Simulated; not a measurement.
# Cd3Te2O: one candidate of a structure search, part 3 of 3

Where does this trial cell of Cd3Te2O go when cell and atoms are let free?

DFT PBE, scalar-relativistic, plane waves, PAW.

**4. Final relaxation**

The end of the coarse run is made exact in the group found at a tolerance of 0.06 Å and reduced to its primitive cell.

The input, input.yaml:

```yaml
crystal:
  lattice:
    - [-2.7099448273, 2.7099448273, 6.1806335527]
    - [2.7099448273, -2.7099448273, 6.1806335527]
    - [2.7099448273, 2.7099448273, -6.1806335527]
  atoms:
    - { symbol: Cd, position: [0.75, 0.25, 0.5] }
    - { symbol: Cd, position: [0.25, 0.75, 0.5] }
    - { symbol: Cd, position: [0.5, 0.5, 0.0] }
    - { symbol: Te, position: [0.5, 0.0, 0.5] }
    - { symbol: Te, position: [0.0, 0.5, 0.5] }
    - { symbol: O, position: [0.0, 0.0, 0.0] }
basis:
  ecutwfc: 420
kpoints:
  mp_grid: { grid: [10, 10, 10] }
hamiltonian:
  xc: pbe
scf:
  occupations: { method: gaussian, width: 0.1 }
output:
  forces: true
  stress: true
  eigenvalues: true
relax:
  adjacent_minimum: "off"
  f_tol: 0.01
  max_steps: 80
  cell: { stress_tol: 0.05 }
```

The run is started by

```bash
$ dft run input.yaml --threads 1 --pin off --max-ram 2560MiB --backend cpu --events-out ev --progress --plain --runs-dir out
```

What it wrote:

```text
Warning: RAYON_NUM_THREADS=1 ignored (pool sized by the plan → 1); use --threads N
Engine: dft, aarch64-unknown-linux-gnu
Pseudopotentials: kind: paw
Pseudopotential: Cd, paw, valence charge 20, recommended cutoff 420 eV (normal), Cd.paw
Pseudopotential: Te, paw, valence charge 16, recommended cutoff 420 eV (normal), Te.paw
Pseudopotential: O, paw, valence charge 6, recommended cutoff 420 eV (normal), O.paw
Functional definition: PBE
  parameter kappa = 0.804
  parameter beta = 0.06672455060314922
  exchange = pbe_x(kappa = kappa, mu = beta*pi^2/3)
  correlation = pbe_c(beta = beta)
Crystal: 6 atoms, lattice volume = 181.557 Å³
Basis set: ecut = 420 eV, 3533 PW (Γ), exchange–correlation on 100×100×100 points (8 copies of the dense FFT grid, shifted against one another)
Bands: 59, of which v1, the nominal top of the filled ones, is band 49 counted from 1 (48 counted from 0)
Symmetry: 16 space group operations
Space group: I4/mmm (ITA 139), of the structure as read, at distance tolerance 5.7e-5 Å
k-points: 102 of 1000
Non-local potential: Cd, projectors of the file, l = 0: 3, l = 1: 2, l = 2: 2, l = 3: 1
Non-local potential: Te, projectors of the file, l = 0: 2, l = 1: 2, l = 2: 2, l = 3: 2
Non-local potential: O, projectors of the file, l = 0: 2, l = 1: 2, l = 2: 1
PAW form: soft (Blöchl's): semilocal exchange-correlation on the pseudo side does not see the compensation charge
PAW one-centre angular grid: Cd, 590 points (default); XC on 64 Gauss nodes
PAW one-centre angular grid: Te, 590 points (default); XC on 64 Gauss nodes
PAW one-centre angular grid: O, 110 points (default); XC on 64 Gauss nodes
Initial density: superposition of atomic densities (neutral atoms: chi_scale 0, normalization atom), corrected by the library's trained network
Initial wavefunctions: pseudopotential atomic-orbital guess
Functional: x = pbe(κ = 0.804, μ = 0.2195149727645171), c = pbe(β = 0.06672455060314922)
SCF iter   1: F=—  HF=-39286.576306 eV  |F-HF|=—  |Δ(HF+E_count)|=         —  Δρ=2.27e-3  dr2=9.93e-3  ethr=1.77e-3  ⟨swp⟩=7.0  Hψ=23440  notcnv=0  defer=38
preconditioner: auto → LDOS  [metal: Δε(μ)=0.011 eV  Ē_g=10.547 eV  σ=0.100 eV  W_gap=0.06  n_scr=36 (ndim 8)  ℏωp=20.3 eV  f_vac=0.127  D(μ)=3.10/eV (n_scr^D=14)  β→1.0]
SCF iter   2: F=—  HF=-39286.577277 eV  |F-HF|=—  |Δ(HF+E_count)|=   9.71e-4  Δρ=1.02e-3  dr2=1.45e-3  ethr=1.01e-5  ⟨swp⟩=2.4  Hψ=9849  notcnv=0  defer=55
SCF iter   3: F=—  HF=-39286.577090 eV  |F-HF|=—  |Δ(HF+E_count)|=   1.86e-4  Δρ=4.60e-4  dr2=2.74e-4  ethr=1.48e-6  ⟨swp⟩=2.0  Hψ=10688  notcnv=0  defer=55
SCF iter   4: F=—  HF=-39286.577002 eV  |F-HF|=—  |Δ(HF+E_count)|=   8.85e-5  Δρ=7.38e-5  dr2=9.25e-6  ethr=2.79e-7  ⟨swp⟩=2.0  Hψ=10407  notcnv=0  defer=55
SCF iter   5: F=—  HF=-39286.577035 eV  |F-HF|=—  |Δ(HF+E_count)|=   3.37e-5  Δρ=4.13e-5  dr2=2.43e-6  ethr=9.44e-9  ⟨swp⟩=2.0  Hψ=10711  notcnv=0  defer=55
SCF iter   6: F=—  HF=-39286.577035 eV  |F-HF|=—  |Δ(HF+E_count)|=   5.99e-8  Δρ=8.50e-6  dr2=1.80e-7  ethr=2.48e-9  ⟨swp⟩=2.0  Hψ=10653  notcnv=0  defer=55
SCF iter   7: F=-39286.577035 eV  HF=-39286.577035 eV  |F-HF|=4.11e-9  |Δ(HF+E_count)|=   8.03e-8  Δρ=2.15e-6  dr2=1.05e-8  ethr=1.02e-10  ⟨swp⟩=10.4  Hψ=25595  notcnv=0
SCF 1 converged in 7 iterations: F = -39286.577035 eV  dr2 = 1.05e-8
relax step   1: F+E_penalty+E_count = -39286.57703544 eV  Δ(F+E_penalty+E_count) = +0.000e0 eV  max|allowed force component| = 7.228e-19 eV/Å  Δτ_max = 0.0000 Å  P = +0.168 GPa  Ω = 181.557 Å³  (7 SCF iters, dr2 threshold 1.00e-7 eV, accepted)
Crystal: 6 atoms, lattice volume = 183.309 Å³
Basis set: ecut = 420 eV, 3589 PW (Γ), exchange–correlation on 100×100×100 points (8 copies of the dense FFT grid, shifted against one another)
Initial density: handed on by an earlier stage of this run
Initial wavefunctions: those handed on with the density
iter 1 solved again at ethr=1.35e-5 eV; its pass at ethr=3.10e-3 eV (dr2=1.32e-2 eV) is discarded
SCF iter   1: F=—  HF=-39286.589513 eV  |F-HF|=—  |Δ(HF+E_count)|=         —  Δρ=1.41e-3  dr2=1.36e-2  ethr=1.35e-5  ⟨swp⟩=1.9  Hψ=25801  notcnv=0
preconditioner: auto → LDOS  [metal: Δε(μ)=0.005 eV  Ē_g=10.506 eV  σ=0.100 eV  W_gap=0.03  n_scr=36 (ndim 8)  ℏωp=20.2 eV  f_vac=0.128  D(μ)=3.01/eV (n_scr^D=14)  β→1.0]
SCF iter   2: F=—  HF=-39286.587014 eV  |F-HF|=—  |Δ(HF+E_count)|=   2.50e-3  Δρ=6.31e-4  dr2=5.23e-4  ethr=1.35e-5  ⟨swp⟩=2.0  Hψ=8310  notcnv=0
SCF iter   3: F=—  HF=-39286.587089 eV  |F-HF|=—  |Δ(HF+E_count)|=   7.51e-5  Δρ=5.63e-4  dr2=4.25e-4  ethr=5.34e-7  ⟨swp⟩=2.1  Hψ=11033  notcnv=0
SCF iter   4: F=—  HF=-39286.586961 eV  |F-HF|=—  |Δ(HF+E_count)|=   1.28e-4  Δρ=1.97e-4  dr2=5.80e-5  ethr=4.33e-7  ⟨swp⟩=2.3  Hψ=10020  notcnv=0
SCF iter   5: F=—  HF=-39286.586945 eV  |F-HF|=—  |Δ(HF+E_count)|=   1.67e-5  Δρ=5.37e-5  dr2=4.47e-6  ethr=5.92e-8  ⟨swp⟩=2.0  Hψ=10444  notcnv=0
SCF iter   6: F=-39286.586943 eV  HF=-39286.586944 eV  |F-HF|=1.02e-7  |Δ(HF+E_count)|=   1.11e-6  Δρ=1.07e-5  dr2=1.67e-7  ethr=6.12e-10  ⟨swp⟩=5.5  Hψ=27977  notcnv=0
SCF 2 converged in 6 iterations: F = -39286.586943 eV  dr2 = 1.67e-7
relax step   2: F+E_penalty+E_count = -39286.58694349 eV  Δ(F+E_penalty+E_count) = -9.908e-3 eV  max|allowed force component| = 7.228e-19 eV/Å  Δτ_max = 0.0000 Å  P = -0.241 GPa  Ω = 183.309 Å³  energy of the carried Pulay correction = -8.829e-4 eV  (6 SCF iters, dr2 threshold 6.00e-7 eV, accepted)
Crystal: 6 atoms, lattice volume = 180.260 Å³
Basis set: ecut = 420 eV, 3501 PW (Γ), exchange–correlation on 100×100×100 points (8 copies of the dense FFT grid, shifted against one another)
iter 1 solved again at ethr=7.73e-6 eV; its pass at ethr=3.10e-3 eV (dr2=7.58e-3 eV) is discarded
SCF iter   1: F=—  HF=-39286.595056 eV  |F-HF|=—  |Δ(HF+E_count)|=         —  Δρ=1.95e-3  dr2=7.43e-3  ethr=7.73e-6  ⟨swp⟩=2.1  Hψ=29000  notcnv=0
preconditioner: auto → LDOS  [metal: Δε(μ)=0.016 eV  Ē_g=10.556 eV  σ=0.100 eV  W_gap=0.09  n_scr=36 (ndim 8)  ℏωp=20.3 eV  f_vac=0.122  D(μ)=3.19/eV (n_scr^D=14)  β→1.0]
SCF iter   2: F=—  HF=-39286.593947 eV  |F-HF|=—  |Δ(HF+E_count)|=   1.11e-3  Δρ=8.22e-4  dr2=8.23e-4  ethr=7.59e-6  ⟨swp⟩=2.0  Hψ=8777  notcnv=0
SCF iter   3: F=—  HF=-39286.593837 eV  |F-HF|=—  |Δ(HF+E_count)|=   1.10e-4  Δρ=5.13e-4  dr2=3.68e-4  ethr=8.40e-7  ⟨swp⟩=2.0  Hψ=11024  notcnv=0
SCF iter   4: F=—  HF=-39286.593755 eV  |F-HF|=—  |Δ(HF+E_count)|=   8.22e-5  Δρ=1.60e-4  dr2=4.00e-5  ethr=3.75e-7  ⟨swp⟩=2.0  Hψ=7635  notcnv=0
SCF iter   5: F=—  HF=-39286.593746 eV  |F-HF|=—  |Δ(HF+E_count)|=   8.85e-6  Δρ=3.45e-5  dr2=1.96e-6  ethr=4.08e-8  ⟨swp⟩=2.0  Hψ=8366  notcnv=0
SCF iter   6: F=-39286.593745 eV  HF=-39286.593745 eV  |F-HF|=6.34e-9  |Δ(HF+E_count)|=   3.20e-7  Δρ=4.68e-6  dr2=4.18e-8  ethr=6.12e-10  ⟨swp⟩=7.3  Hψ=25640  notcnv=0
SCF 3 converged in 6 iterations: F = -39286.593745 eV  dr2 = 4.18e-8
relax step   3: F+E_penalty+E_count = -39286.59374543 eV  Δ(F+E_penalty+E_count) = -6.802e-3 eV  max|allowed force component| = 1.446e-18 eV/Å  Δτ_max = 0.0000 Å  P = +0.094 GPa  Ω = 180.260 Å³  energy of the carried Pulay correction = +1.494e-3 eV  (6 SCF iters, dr2 threshold 6.00e-7 eV, accepted)
Crystal: 6 atoms, lattice volume = 181.297 Å³
iter 1 solved again at ethr=1.35e-6 eV; its pass at ethr=3.10e-3 eV (dr2=1.32e-3 eV) is discarded
SCF iter   1: F=—  HF=-39286.595840 eV  |F-HF|=—  |Δ(HF+E_count)|=         —  Δρ=7.56e-4  dr2=1.32e-3  ethr=1.35e-6  ⟨swp⟩=2.6  Hψ=29318  notcnv=0
preconditioner: auto → LDOS  [metal: Δε(μ)=0.009 eV  Ē_g=10.545 eV  σ=0.100 eV  W_gap=0.05  n_scr=36 (ndim 8)  ℏωp=20.3 eV  f_vac=0.124  D(μ)=2.90/eV (n_scr^D=14)  β→1.0]
SCF iter   2: F=—  HF=-39286.595596 eV  |F-HF|=—  |Δ(HF+E_count)|=   2.44e-4  Δρ=3.69e-4  dr2=1.70e-4  ethr=1.35e-6  ⟨swp⟩=2.0  Hψ=8780  notcnv=0
SCF iter   3: F=—  HF=-39286.595581 eV  |F-HF|=—  |Δ(HF+E_count)|=   1.43e-5  Δρ=2.28e-4  dr2=7.23e-5  ethr=1.73e-7  ⟨swp⟩=2.0  Hψ=11018  notcnv=0
SCF iter   4: F=—  HF=-39286.595559 eV  |F-HF|=—  |Δ(HF+E_count)|=   2.26e-5  Δρ=6.81e-5  dr2=6.97e-6  ethr=7.38e-8  ⟨swp⟩=2.0  Hψ=7621  notcnv=0
SCF iter   5: F=-39286.595557 eV  HF=-39286.595557 eV  |F-HF|=2.39e-7  |Δ(HF+E_count)|=   1.75e-6  Δρ=1.41e-5  dr2=3.14e-7  ethr=5.91e-10  ⟨swp⟩=4.5  Hψ=24365  notcnv=0
SCF 4 converged in 5 iterations: F = -39286.595557 eV  dr2 = 3.14e-7
relax step   4: F+E_penalty+E_count = -39286.59555692 eV  Δ(F+E_penalty+E_count) = -1.811e-3 eV  max|allowed force component| = 1.184e-18 eV/Å  Δτ_max = 0.0000 Å  P = -0.019 GPa  Ω = 181.297 Å³  energy of the carried Pulay correction = +6.422e-4 eV  (5 SCF iters, dr2 threshold 5.79e-7 eV, accepted)
Crystal: 6 atoms, lattice volume = 181.149 Å³
iter 1 solved again at ethr=2.91e-8 eV; its pass at ethr=3.10e-3 eV (dr2=2.85e-5 eV) is discarded
SCF iter   1: F=—  HF=-39286.595685 eV  |F-HF|=—  |Δ(HF+E_count)|=         —  Δρ=8.52e-5  dr2=1.37e-5  ethr=2.91e-8  ⟨swp⟩=3.0  Hψ=27155  notcnv=0
preconditioner: auto → LDOS  [metal: Δε(μ)=0.006 eV  Ē_g=10.545 eV  σ=0.100 eV  W_gap=0.03  n_scr=36 (ndim 8)  ℏωp=20.3 eV  f_vac=0.123  D(μ)=2.92/eV (n_scr^D=14)  β→1.0]
SCF iter   2: F=—  HF=-39286.595689 eV  |F-HF|=—  |Δ(HF+E_count)|=   4.43e-6  Δρ=2.60e-5  dr2=7.41e-7  ethr=1.39e-8  ⟨swp⟩=2.0  Hψ=8773  notcnv=0
SCF iter   3: F=—  HF=-39286.595716 eV  |F-HF|=—  |Δ(HF+E_count)|=   2.69e-5  Δρ=1.58e-5  dr2=3.51e-7  ethr=7.56e-10  ⟨swp⟩=2.0  Hψ=11027  notcnv=0
SCF iter   4: F=—  HF=-39286.595716 eV  |F-HF|=—  |Δ(HF+E_count)|=   1.06e-7  Δρ=4.59e-6  dr2=3.32e-8  ethr=3.59e-10  ⟨swp⟩=2.5  Hψ=10174  notcnv=0
SCF iter   5: F=-39286.595716 eV  HF=-39286.595716 eV  |F-HF|=1.55e-9  |Δ(HF+E_count)|=   5.28e-9  Δρ=1.11e-6  dr2=2.02e-9  ethr=1.01e-11  ⟨swp⟩=5.1  Hψ=19890  notcnv=0
SCF 5 converged in 5 iterations: F = -39286.595716 eV  dr2 = 2.02e-9
relax step   5: F+E_penalty+E_count = -39286.59571625 eV  Δ(F+E_penalty+E_count) = -1.593e-4 eV  max|allowed force component| = 1.879e-18 eV/Å  Δτ_max = 0.0000 Å  P = -0.002 GPa  Ω = 181.149 Å³  energy of the carried Pulay correction = +7.571e-4 eV  (5 SCF iters, dr2 threshold 9.85e-9 eV, accepted)
Basis set: ecut = 420 eV, 3533 PW (Γ), exchange–correlation on 96×96×96 points (8 copies of the dense FFT grid, shifted against one another)
Initial wavefunctions: pseudopotential atomic-orbital guess (no wavefunctions were taken with the density)
iter 1 solved again at ethr=1.64e-7 eV; its pass at ethr=3.10e-3 eV (dr2=1.60e-4 eV) is discarded
SCF iter   1: F=—  HF=-39286.595049 eV  |F-HF|=—  |Δ(HF+E_count)|=         —  Δρ=9.39e-5  dr2=1.18e-6  ethr=1.64e-7  ⟨swp⟩=4.0  Hψ=39494  notcnv=0
preconditioner: auto → LDOS  [metal: Δε(μ)=0.006 eV  Ē_g=10.545 eV  σ=0.100 eV  W_gap=0.03  n_scr=36 (ndim 8)  ℏωp=20.3 eV  f_vac=0.124  D(μ)=2.92/eV (n_scr^D=14)  β→1.0]
SCF iter   2: F=—  HF=-39286.595301 eV  |F-HF|=—  |Δ(HF+E_count)|=   2.52e-4  Δρ=7.92e-6  dr2=6.28e-8  ethr=1.20e-9  ⟨swp⟩=2.1  Hψ=9347  notcnv=0
SCF iter   3: F=—  HF=-39286.595301 eV  |F-HF|=—  |Δ(HF+E_count)|=   4.12e-9  Δρ=2.97e-6  dr2=1.21e-8  ethr=6.40e-11  ⟨swp⟩=2.1  Hψ=10324  notcnv=0
SCF iter   4: F=—  HF=-39286.595301 eV  |F-HF|=—  |Δ(HF+E_count)|=  1.46e-11  Δρ=1.31e-6  dr2=2.51e-9  ethr=1.24e-11  ⟨swp⟩=2.0  Hψ=11000  notcnv=0
SCF iter   5: F=—  HF=-39286.595301 eV  |F-HF|=—  |Δ(HF+E_count)|=  6.98e-10  Δρ=1.58e-7  dr2=7.26e-11  ethr=2.57e-12  ⟨swp⟩=2.4  Hψ=10387  notcnv=0
SCF iter   6: F=-39286.595301 eV  HF=-39286.595301 eV  |F-HF|=0.00e0  |Δ(HF+E_count)|=  1.46e-11  Δρ=5.83e-8  dr2=6.88e-12  ethr=1.00e-12  ⟨swp⟩=5.5  Hψ=20811  notcnv=0
SCF 6 converged in 6 iterations: F = -39286.595301 eV  dr2 = 6.88e-12
relax step   6: F+E_penalty+E_count = -39286.59530125 eV  Δ(F+E_penalty+E_count) = +4.150e-4 eV  max|allowed force component| = 8.674e-19 eV/Å  Δτ_max = 0.0000 Å  P = -0.005 GPa  Ω = 181.149 Å³  stress off target by 2.40e-2 GPa  SCF on the basis re-selected at this cell (its energy is not comparable with the rows above)  (6 SCF iters)
basis re-selected at this cell: Δ(F+E_penalty+E_count) = +4.150e-4 eV, ΔP = -0.004 GPa vs the last step (what re-selecting the basis moved, of the pressure what is left beyond the Pulay correction that the steps carried, after the strain that the cell walked since its last selection, with what the two solves' SCF thresholds leave and, on support functions, any second-order correction that the steps lacked; it is no measure of the basis error at this ecutwfc). The dense FFT grid was sized anew with the basis: this SCF ran on 48×48×48 points, the steps before it on 50×50×50, so part of this shift can come from that change (see relax.cell in the input reference). This SCF's stress stands 2.40e-2 GPa from its target on what of the cell is left free (relax.cell.stress_tol is 5.00e-2 GPa) and its largest allowed force component is 8.67e-19 eV/Å (relax.f_tol is 1.00e-2 eV/Å): within both
SCF converged after 6 iterations
Free energy (F): -39286.595301 eV
Harris-Foulkes:  -39286.595301 eV  (|F-HF|=0.00e0)
Internal energy: -39286.580691 eV  (E = F + TS)
E sigma→0 (E₀):  -39286.587996 eV
Entropy (-TS):   -0.014610 eV (-2.435 meV/atom)
Fermi energy:    7.905857 eV
--- Per-component energies (eV) ---
  E_band       = -2137.777057
  E_kinetic    = 2043.473327
  E_local      = -14834.692079  (includes V_loc(G=0)·N_el)
  E_nonlocal   = -475.332775
  E_hartree    = 7251.935268
  E_xc         = -848.993173
  E_vxc        = -962.165203  (∫ρ·V_xc dr)
  E_paw        = -21729.493811  (= ΣΔE_a)
  E_vpaw       = -2412.932943  (= ΣTr[D̂ρ^β])
  E_aug_tail   = 0.001877  (compensation charges beyond the density's cutoff)
  E_ewald      = -10693.479325
  E_smearing   = -0.014610  (= −TS)
  E_closure    = -0.000000  (closes the sum)
  Σ components = -39286.595301   (vs F -39286.595301, Δ=0.00e0)
--- Forces (eV/Å), atoms counted from 1 ---
  atom   1  Cd     0.00000000    -0.00000000     0.00000000
  atom   2  Cd    -0.00000000     0.00000000     0.00000000
  atom   3  Cd     0.00000000     0.00000000     0.00000000
  atom   4  Te     0.00000000     0.00000000    -0.00000000
  atom   5  Te     0.00000000     0.00000000    -0.00000000
  atom   6  O     -0.00000000     0.00000000    -0.00000000
  max |Σ_I F_I| component: 2.71e-20 eV/Å
--- Stress (GPa, compression-positive) ---
        0.003959       0.000000       0.000000
        0.000000       0.003959       0.000000
        0.000000      -0.000000      -0.024045
  P = ⅓ Tr σ = -0.0054 GPa (-0.054 kbar)
--- Band table (eV; the first three rows and the last of 102) ---
  k-point 0: bands = ["-95.4545", "-94.7389", "-94.7389", "-56.5493", "-56.5051", "-56.5051", "-55.8070", "-55.8070", "-55.8063", "-55.8063", "-55.7749", "-55.7749", "-29.6211", "-29.6181", "-29.6147", "-29.6134", "-29.6134", "-29.6053", "-29.5798", "-29.5763", "-29.5651", "-29.5651", "-8.6946", "-4.3033", "-3.8183", "-1.4228", "-1.3778", "-1.3778", "-1.2265", "-0.7625", "-0.7289", "-0.6648", "-0.6532", "-0.6532", "-0.5583", "-0.5552", "-0.5552", "-0.5302", "-0.5039", "-0.4559", "3.0593", "3.0593", "3.7116", "4.6258", "4.7260", "5.2017", "5.2017", "6.7800", "6.8702", "9.2666", "9.2666", "9.4887", "9.4887", "10.8877", "11.3129", "13.0365", "13.1968", "14.4089", "14.4089"]
  k-point 1: bands = ["-95.4545", "-94.7389", "-94.7389", "-56.5493", "-56.5052", "-56.5051", "-55.8070", "-55.8069", "-55.8064", "-55.8063", "-55.7749", "-55.7749", "-29.6209", "-29.6182", "-29.6142", "-29.6134", "-29.6133", "-29.6058", "-29.5795", "-29.5764", "-29.5652", "-29.5650", "-8.6852", "-4.2771", "-3.8133", "-1.4310", "-1.3838", "-1.3815", "-1.2487", "-0.7632", "-0.7483", "-0.7178", "-0.6567", "-0.6551", "-0.5981", "-0.5640", "-0.5550", "-0.5494", "-0.5274", "-0.4703", "3.0660", "3.3732", "3.7962", "4.5336", "4.6074", "4.8628", "5.3405", "6.7211", "7.5461", "9.0344", "9.1895", "9.3847", "9.4563", "10.9596", "11.5589", "12.8724", "13.2033", "13.7949", "14.5109"]
  k-point 2: bands = ["-95.4545", "-94.7389", "-94.7389", "-56.5493", "-56.5052", "-56.5052", "-55.8070", "-55.8067", "-55.8066", "-55.8063", "-55.7749", "-55.7749", "-29.6204", "-29.6184", "-29.6136", "-29.6131", "-29.6130", "-29.6069", "-29.5788", "-29.5764", "-29.5653", "-29.5648", "-8.6612", "-4.1968", "-3.7967", "-1.4495", "-1.3997", "-1.3912", "-1.3180", "-1.1366", "-0.7665", "-0.6928", "-0.6597", "-0.6355", "-0.5979", "-0.5864", "-0.5544", "-0.5424", "-0.5230", "-0.5070", "2.8060", "4.0353", "4.1230", "4.2240", "4.3432", "5.0534", "5.7704", "6.5651", "8.4215", "8.5792", "8.7442", "9.0859", "9.7264", "11.4119", "11.7948", "11.9154", "12.5099", "14.2955", "14.5110"]
  k-point 101: bands = ["-95.4545", "-94.7389", "-94.7389", "-56.5493", "-56.5051", "-56.5051", "-55.8070", "-55.8070", "-55.8063", "-55.8063", "-55.7750", "-55.7749", "-29.6211", "-29.6182", "-29.6147", "-29.6134", "-29.6134", "-29.6053", "-29.5796", "-29.5765", "-29.5651", "-29.5651", "-8.6923", "-4.1941", "-3.9252", "-1.4216", "-1.3838", "-1.3838", "-1.1688", "-0.9171", "-0.8451", "-0.7302", "-0.6556", "-0.6139", "-0.6139", "-0.5702", "-0.5702", "-0.5228", "-0.4559", "-0.0466", "2.3587", "2.9439", "2.9439", "5.2437", "5.2437", "5.3358", "6.5883", "6.7764", "7.7668", "8.5398", "9.3017", "9.3017", "10.4556", "10.4556", "10.6064", "11.9777", "13.0242", "13.0242", "13.3183"]
--- Relaxed structure (5 steps of the walk, 5 accepted, 1 SCFs on fresh bases) ---
  F+E_penalty+E_count = -39286.59530125 eV   max|allowed force component| = 8.674e-19 eV/Å   (the final SCF, on the basis selected at the relaxed cell)
  cell:  # Å, volume = 181.1491 Å³
    - [-2.7370956142472522, 2.7370956142472522, 6.044998549536618]
    - [2.7370956142472522, -2.7370956142472522, 6.044998549536618]
    - [2.7370956142472522, 2.7370956142472522, -6.044998549536618]
  atoms:
    - { symbol: Cd, position: [0.75, 0.24999999999999992, 0.49999999999999994] }
    - { symbol: Cd, position: [0.24999999999999992, 0.75, 0.49999999999999994] }
    - { symbol: Cd, position: [0.4999999999999999, 0.4999999999999999, -1.2716072004224568e-34] }
    - { symbol: Te, position: [0.5, -1.4797956871259762e-34, 0.5] }
    - { symbol: Te, position: [4.487105711616022e-35, 0.5, 0.5] }
    - { symbol: O, position: [-1.3416454100451052e-34, -2.435441315102969e-34, -1.797082612201668e-34] }
```

It took 5.3 min on 1 thread of Arm Neoverse V2, shared host; peak memory 0.98 GiB.

Step by step:

| step | energy from step 1 (eV/cell) | largest force component (eV/Å) | pressure (GPa) | volume (Å³) |
| --- | --- | --- | --- | --- |
| 1 | 0.0000 | 0.0000 | 0.17 | 181.56 |
| 2 | -0.0099 | 0.0000 | -0.24 | 183.31 |
| 3 | -0.0167 | 0.0000 | 0.09 | 180.26 |
| 4 | -0.0185 | 0.0000 | -0.02 | 181.30 |
| 5 | -0.0187 | 0.0000 | 0.00 | 181.15 |
| 6 | -0.0183 | 0.0000 | -0.01 | 181.15 |

Step 1 is the start. Step 6 repeats the geometry before it on a plane-wave basis chosen anew for that cell, so its energy need not be comparable with the rows above.

Lengths and angles in the start's conventional setting:

|  | before | after | change |
| --- | --- | --- | --- |
| a (Å) | 5.420 | 5.474 | +1.0 % |
| b (Å) | 5.420 | 5.474 | +1.0 % |
| c (Å) | 12.361 | 12.090 | -2.2 % |
| volume (Å³/atom) | 30.26 | 30.19 | -0.2 % |
| shortest distance (Å) | 2.710 | 2.737 | +1.0 % |
| space group (0.01 Å) | I4/mmm | I4/mmm | same |

The run keeps the 16 symmetry operations of the start, so it could not have lowered the symmetry.

**5. Outcome**

This closing draws on all 3 parts. Changes of volume or cell count from the first structure of part 1.

| quantity | value |
| --- | --- |
| symmetry at the end (tolerance 0.05 Å) | space group I4/mmm (No. 139) |
| conventional cell | a = 5.474 Å, b = 5.474 Å, c = 12.090 Å, α = 90.00°, β = 90.00°, γ = 90.00° |
| volume | 30.19 Å³/atom |
| energy over the elements (uncorrected; H, N, O, F and Cl as molecules) | +0.28 eV/atom |
| gap on the mesh | none (metal) |

What this shows: The space group I4/mmm (No. 139) is kept, and the volume per atom grows by 15.6 % from the first guess. The formation energy is positive, so the separate elements lie lower. No finished test with a distortion of lower symmetry is shown, so the end may be a saddle point. The runs treat Te without spin-orbit coupling.
